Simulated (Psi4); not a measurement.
# SnH3Cl (SMILES [Cl][SnH3]): wB97M-V/def2-SVP (core potential)

What is the energy change on altering one bond length of SnH3Cl at wB97M-V/def2-SVP (core potential)? 

The results are computed with Psi4 1.11.

1 further run of the same task is left out (it didn't finish).

**1. Starting point**

SnH3Cl: 5 atoms, total charge 0, spin state singlet. SMILES: `[Cl][SnH3]`. The shape is that of a PBE0-D4/def2-TZVP optimisation.

Bond lengths: Cl1–Sn2 2.334 Å, Sn2–H3 1.700 Å, Sn2–H4 1.700 Å, Sn2–H5 1.700 Å. Angles: Cl1–Sn2–H3 106.1°, Cl1–Sn2–H4 106.1°, Cl1–Sn2–H5 106.1°, H3–Sn2–H4 112.7°, H3–Sn2–H5 112.7°, H4–Sn2–H5 112.7°.

**2. A single-point energy at wB97M-V/def2-SVP (core potential)**

Contents of job.json:

```json
{
 "schema_name": "qcschema_input",
 "schema_version": 1,
 "molecule": {
  "schema_name": "qcschema_molecule",
  "schema_version": 2,
  "symbols": ["Cl", "Sn", "H", "H", "H"],
  "geometry": [-3.47596223, 0.62814496, 1.94622894, 0.31917474, -0.08409281, -0.1842483, -0.227712, 0.68578161, -3.25486428, 0.98775985, -3.201574, 0.20994857, 2.49103698, 1.83284537, 1.20451143],
  "molecular_charge": 0,
  "molecular_multiplicity": 1,
  "fix_symmetry": "c1",
  "fix_com": true,
  "fix_orientation": true
 },
 "driver": "energy",
 "model": {
  "method": "wb97m-v",
  "basis": "def2-SVP"
 },
 "keywords": {
  "puream": true,
  "e_convergence": 1e-09,
  "d_convergence": 1e-08,
  "scf_type": "pk",
  "dft_radial_points": 99,
  "dft_spherical_points": 590
 }
}
```

The run is started by

```sh
$ psi4 --qcschema job.json -n 1 --memory 1600MB
```

stdout:

```text
[...]
    !!!  WARNING: ECP capability is in beta. Please check occupations closely.  !!!
[...]
  Running in c1 symmetry.
[...]
  Nuclear repulsion =  114.226497034569746
[...]
  Multiplicity = 1
[...]
  Nalpha       = 21
  Nbeta        = 21
[...]
    Number of basis functions: 59
[...]
   @RKS iter   1:  -676.05649253288618   -1.63335e+00   3.77578e-03 DIIS/ADIIS
[...]
   @RKS iter  10:  -676.08125386071993   -5.57066e-12   4.21232e-09 DIIS
[...]
    Orbital Energies [Eh]
    ---------------------
    Doubly Occupied:
       1A   -101.812885     2A     -9.613231     3A     -7.323283
       4A     -7.316882     5A     -7.316882     6A     -5.283554
       7A     -3.617171     8A     -3.612091     9A     -3.612091
      10A     -1.178292    11A     -1.172915    12A     -1.172914
      13A     -1.168204    14A     -1.168204    15A     -0.904757
      16A     -0.639785    17A     -0.450960    18A     -0.450954
      19A     -0.442949    20A     -0.389785    21A     -0.389783
[...]
  @RKS Final Energy:  -676.08125386071993
   => Energetics <=
    Nuclear Repulsion Energy =            114.2264970345697463
    One-Electron Energy =               -1241.1340252021373090
    Two-Electron Energy =                 485.6455440116624231
    DFT Exchange-Correlation Energy =     -34.9850633064542791
    Empirical Dispersion Energy =           0.0000000000000000
    VV10 Nonlocal Energy =                  0.1657936016394107
    Total Energy =                       -676.0812538607200395
[...]
 Multipole Moments:
 ------------------------------------------------------------------------------------
     Multipole            Electronic (a.u.)      Nuclear  (a.u.)        Total (a.u.)
 ------------------------------------------------------------------------------------
 L = 1.  Multiply by 2.5417464519 to convert [e a0] to [Debye]
 Dipole X            :         49.6618029          -48.8184288            0.8433741
 Dipole Y            :         -8.3036877            8.1454755           -0.1582123
 Dipole Z            :        -27.6654438           27.1920251           -0.4734187
 Magnitude           :                                                    0.9800185
[...]
```

The result, in JSON:

```text
{
 "driver": "energy",
 "model": {
  "method": "wb97m-v",
  "basis": "def2-SVP"
 },
 "success": true,
 "return_result": -676.0812538607199,
 "properties": {
  "calcinfo_nbasis": 59,
  "calcinfo_nmo": 59,
  "calcinfo_nalpha": 21,
  "calcinfo_nbeta": 21,
  "calcinfo_natom": 5,
  "nuclear_repulsion_energy": 114.22649703456975,
  "return_energy": -676.0812538607199,
  "scf_one_electron_energy": -1241.1340252021373,
  "scf_two_electron_energy": 485.6455440116624,
  "scf_vv10_energy": 0.1657936016394107,
  "scf_xc_energy": -34.98506330645428,
  "scf_dipole_moment": [0.843374085410332, -0.15821225301369957, -0.47341874905587034],
  "scf_total_energy": -676.0812538607199,
  "scf_iterations": 10
 }
}
```

Run time: 67 s. Hardware: 1 thread of AMD EPYC 7R43 (Zen 3), shared host; peak memory 1.3 GiB.

**3. The distorted shape at the same level**

Contents of run.py:

```python
import psi4

psi4.set_memory(1600000000)
psi4.set_num_threads(1)
psi4.set_output_file('clh3sn.out', False)

m = psi4.geometry("""
Cl    -2.011801     0.180235     0.919661
Sn    -0.003501    -0.196665    -0.207739
H     -0.292901     0.210735    -1.832639
H      0.350299    -1.846365     0.000861
H      1.318200     0.969900     0.637400
units angstrom
symmetry c1
""")

options = {'basis': 'def2-SVP', 'reference': 'rks', 'puream': True, 'e_convergence': 1e-09, 'd_convergence': 1e-08, 'scf_type': 'pk', 'dft_radial_points': 99, 'dft_spherical_points': 590}
psi4.set_options(options)

e_tot, wfn = psi4.energy('wb97m-v', return_wfn=True)
print('E =', round(e_tot, 9))
```

The run is started by

```sh
$ python run.py
```

clh3sn.out:

```text
[...]
    !!!  WARNING: ECP capability is in beta. Please check occupations closely.  !!!
[...]
  Running in c1 symmetry.
[...]
  Nuclear repulsion =  113.154314776165151
[...]
  Multiplicity = 1
[...]
  Nalpha       = 21
  Nbeta        = 21
[...]
    Number of basis functions: 59
[...]
   @RKS iter   1:  -676.04355711472112   -1.67015e+00   3.78654e-03 ADIIS/DIIS
[...]
   @RKS iter  10:  -676.06847284092726   -1.03455e-11   7.96745e-09 DIIS
[...]
    Orbital Energies [Eh]
    ---------------------
    Doubly Occupied:
       1A   -101.816880     2A     -9.617177     3A     -7.327258
       4A     -7.320847     5A     -7.320779     6A     -5.288993
       7A     -3.622351     8A     -3.617677     9A     -3.617307
      10A     -1.182907    11A     -1.177839    12A     -1.176369
      13A     -1.173198    14A     -1.172495    15A     -0.908080
      16A     -0.632884    17A     -0.454499    18A     -0.447255
      19A     -0.434218    20A     -0.393216    21A     -0.385371
[...]
  @RKS Final Energy:  -676.06847284092726
   => Energetics <=
    Nuclear Repulsion Energy =            113.1543147761651511
    One-Electron Energy =               -1238.8830485860185036
    Two-Electron Energy =                 484.4466451863255543
    DFT Exchange-Correlation Energy =     -34.9522720400848002
    Empirical Dispersion Energy =           0.0000000000000000
    VV10 Nonlocal Energy =                  0.1658878226854056
    Total Energy =                       -676.0684728409272566
[...]
 Multipole Moments:
 ------------------------------------------------------------------------------------
     Multipole            Electronic (a.u.)      Nuclear  (a.u.)        Total (a.u.)
 ------------------------------------------------------------------------------------
 L = 1.  Multiply by 2.5417464519 to convert [e a0] to [Debye]
 Dipole X            :         28.0056859          -27.2988496            0.7068364
 Dipole Y            :         -5.6390954            5.3782499           -0.2608456
 Dipole Z            :        -16.1516754           15.6110083           -0.5406671
 Magnitude           :                                                    0.9273506
[...]
```

On the terminal:

```text
E = -676.068472841
```

Wall time 73 s (1 thread of AMD EPYC 7R43 (Zen 3), shared host); peak memory 1.3 GiB.

**4. Outcome**

At wB97M-V/def2-SVP (core potential):

| quantity | value |
| --- | --- |
| first shape: total energy | -676.08125 Eh |
| first shape: dipole moment | 2.49 D |
| first shape: HOMO energy | -10.61 eV |
| first shape: LUMO energy | 1.23 eV |
| first shape: HOMO–LUMO gap | 11.83 eV |
| distorted shape: total energy | -676.06847 Eh |
| distorted shape: dipole moment | 2.36 D |
| distorted shape: HOMO energy | -10.49 eV |
| distorted shape: LUMO energy | 1.16 eV |
| distorted shape: HOMO–LUMO gap | 11.64 eV |
| energy change with the Sn2–H5 bond stretched from 1.700 to 1.955 Å | 0.348 eV |

**Reading.** With the Sn2–H5 bond stretched from 1.700 to 1.955 Å the energy rises by 0.35 eV (8.0 kcal/mol). The first shape isn't relaxed at this level, so the change isn't measured from a minimum.
